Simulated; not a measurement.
# Al2BO3: a trial structure relaxed

The task: take a trial cell of Al2BO3 to zero force and stress.

Method: DFT PBE, scalar-relativistic, plane waves, PAW.

2 further runs of the same task are left out: 1 that didn't finish, 1 set aside as unsound or not needed.

## (1) The system as given

The structure is trigonal, space group P-3m1 (No. 164). Conventional cell: a = 2.939 Å, b = 2.939 Å, c = 7.243 Å, α = 90.00°, β = 90.00°, γ = 120.00°. Around Al (site symmetry 3m) lie 6 O at 2.26 Å. B (site symmetry -3m) has 6 O at 1.82 Å as nearest neighbours. O (site symmetry -3m) is surrounded by 6 Al at 2.26 Å. Around O (site symmetry 3m) lie 3 B at 1.82 Å and 3 O at 2.14 Å and 3 Al at 2.26 Å.

Coordinates:

```cif
data_structure
_symmetry_space_group_name_H-M 'P-3m1'
_symmetry_Int_Tables_number 164
_cell_length_a 2.9390
_cell_length_b 2.9390
_cell_length_c 7.2427
_cell_angle_alpha 90.000
_cell_angle_beta 90.000
_cell_angle_gamma 120.000
_cell_volume 54.18
loop_
_atom_site_label
_atom_site_type_symbol
_atom_site_symmetry_multiplicity
_atom_site_Wyckoff_symbol
_atom_site_fract_x
_atom_site_fract_y
_atom_site_fract_z
_atom_site_occupancy
Al1 Al 2 d 0.66667 0.33333 0.20512 1
B1 B 1 b 0.00000 0.00000 0.50000 1
O1 O 1 a 0.00000 0.00000 0.00000 1
O2 O 2 d 0.33333 0.66667 0.41024 1
```

The cell is invented: close-packed anion layers stacked ABC|A, with sites between them filled layer by layer (P-3m1, No. 164). Lengths come from tabulated atomic sizes and are only a guess.

## (2) A first look at the guess

The input, input.yaml:

```yaml
crystal:
  lattice:
    - [2.9389883, 0.0, 0.0]
    - [-1.46949415, 2.54523853, 0.0]
    - [0.0, 0.0, 7.24273421]
  atoms:
    - { symbol: Al, position: [0.66666667, 0.33333333, 0.20511781] }
    - { symbol: Al, position: [0.33333333, 0.66666667, 0.79488219] }
    - { symbol: B, position: [0.0, 0.0, 0.5] }
    - { symbol: O, position: [0.0, 0.0, 0.0] }
    - { symbol: O, position: [0.33333333, 0.66666667, 0.41023563] }
    - { symbol: O, position: [0.66666667, 0.33333333, 0.58976437] }
basis:
  ecutwfc: 420
kpoints:
  mp_grid: { grid: [6, 6, 4] }
hamiltonian:
  xc: pbe
scf:
  occupations: { method: gaussian, width: 0.1 }
  lower_state_search: "off"
output:
  forces: true
  stress: true
  eigenvalues: true
```

On the command line:

```sh
$ dft run input.yaml --threads 1 --pin off --max-ram 2048MiB --backend cpu --events-out ev --progress --plain --runs-dir out
```

The program printed (excerpt; [...] marks lines left out):

```text
Warning: RAYON_NUM_THREADS=1 ignored (pool sized by the plan → 1); use --threads N
[...]
Pseudopotentials: kind: paw
Pseudopotential: Al, paw, valence charge 3, recommended cutoff 420 eV (normal), Al.paw
Pseudopotential: B, paw, valence charge 3, recommended cutoff 420 eV (normal), B.paw
Pseudopotential: O, paw, valence charge 6, recommended cutoff 420 eV (normal), O.paw
Functional definition: PBE
[...]
Crystal: 6 atoms, lattice volume = 54.179 Å³
Basis set: ecut = 420 eV, 1057 PW (Γ), exchange–correlation on 40×40×100 points (8 copies of the dense FFT grid, shifted against one another)
Bands: 20, of which v1, the nominal top of the filled ones, is band 14 counted from 1 (13 counted from 0)
Symmetry: 12 space group operations
[...]
  atom   1  Al     0.00000000     0.00000000    -2.45738341
  atom   2  Al     0.00000000    -0.00000000     2.45738341
  atom   3  B      0.00000000     0.00000000     0.00000000
  atom   4  O      0.00000000     0.00000000     0.00000000
  atom   5  O     -0.00000000    -0.00000000    -2.78307014
  atom   6  O     -0.00000000     0.00000000     2.78307014
[...]
--- Stress (GPa, compression-positive) ---
        6.015254       0.000000       0.000000
        0.000000       6.015254       0.000000
        0.000000       0.000000      37.062413
  P = ⅓ Tr σ = 16.3643 GPa (163.643 kbar)
--- Band table (eV; the first three rows and the last of 24) ---
  k-point 0: bands = ["-13.3317", "-9.1932", "-9.1868", "1.6726", "2.0815", "4.4927", "4.4927", "5.0538", "5.0538", "5.5960", "7.5856", "7.5856", "7.6029", "11.4550", "11.8001", "13.1857", "15.0900", "15.0900", "16.3466", "21.1640"]
[...]
```

Run time: 1.9 s. Hardware: 1 thread of Arm Neoverse V1, shared host; peak memory 0.3 GiB.

From the probe: pressure 16.4 GPa, largest force 2.78 eV/Å, gap on this mesh none (metal). A cheap, loose relaxation comes first.

## (3) Spin check on a coarse mesh

input.yaml, as its differences from that of step 2:

```diff
@@ -9,5 +9,5 @@
     - { symbol: B, position: [0.0, 0.0, 0.5] }
-    - { symbol: O, position: [0.0, 0.0, 0.0] }
-    - { symbol: O, position: [0.33333333, 0.66666667, 0.41023563] }
-    - { symbol: O, position: [0.66666667, 0.33333333, 0.58976437] }
+    - { symbol: O, position: [0.0, 0.0, 0.0], spin: 1.0 }
+    - { symbol: O, position: [0.33333333, 0.66666667, 0.41023563], spin: 1.0 }
+    - { symbol: O, position: [0.66666667, 0.33333333, 0.58976437], spin: 1.0 }
 basis:
@@ -25 +25,4 @@
   eigenvalues: true
+  populations: true
+magnetization:
+  spin_polarized: true
```

On the command line:

```sh
$ dft run input.yaml --threads 1 --pin off --max-ram 2048MiB --backend cpu --events-out ev --progress --plain --runs-dir out
```

The program printed (excerpt; [...] marks lines left out):

```text
[...]
SCF converged after 23 iterations
Magnetization: 0.0000 μB (13.5000 up, 13.5000 down)
Absolute magnetization: 0.0000 μB (∫|ρ↑−ρ↓|, with the PAW one-centre terms)
Spin contamination: 0.0000 ħ² per cell (⟨S²⟩ above its minimum at these occupations)
[...]
--- Löwdin populations: 6 sites ---
  site symbol       q [e]    m [muB]
     0     Al      2.2498     0.0000
     1     Al      2.2498     0.0000
     2      B      2.6591     0.0000
     3      O      6.7032     0.0000
     4      O      6.4661    -0.0000
     5      O      6.4661    -0.0000
  spilling = 0.007625 (of n_electrons = 27.000000)
```

Wall time 9.3 s (1 thread of Arm Neoverse V1, shared host); peak memory 0.32 GiB.

Site by site:

```
atom  Löwdin electrons
 Al1              2.25
 Al2              2.25
  B3              2.66
  O4              6.70
  O5              6.47
  O6              6.47
```

The Löwdin counts miss 0.21 of the 27 electrons, which the atomic orbitals do not span, so they are no charges.

The same cell is solved with trial moments on O. The largest site moment that stays is 0.00 μB and the cell's total 0.00 μB. The workflow keeps spin only above 0.25 μB on a site, so the next run goes without spin.

[end of part 1 of 3]
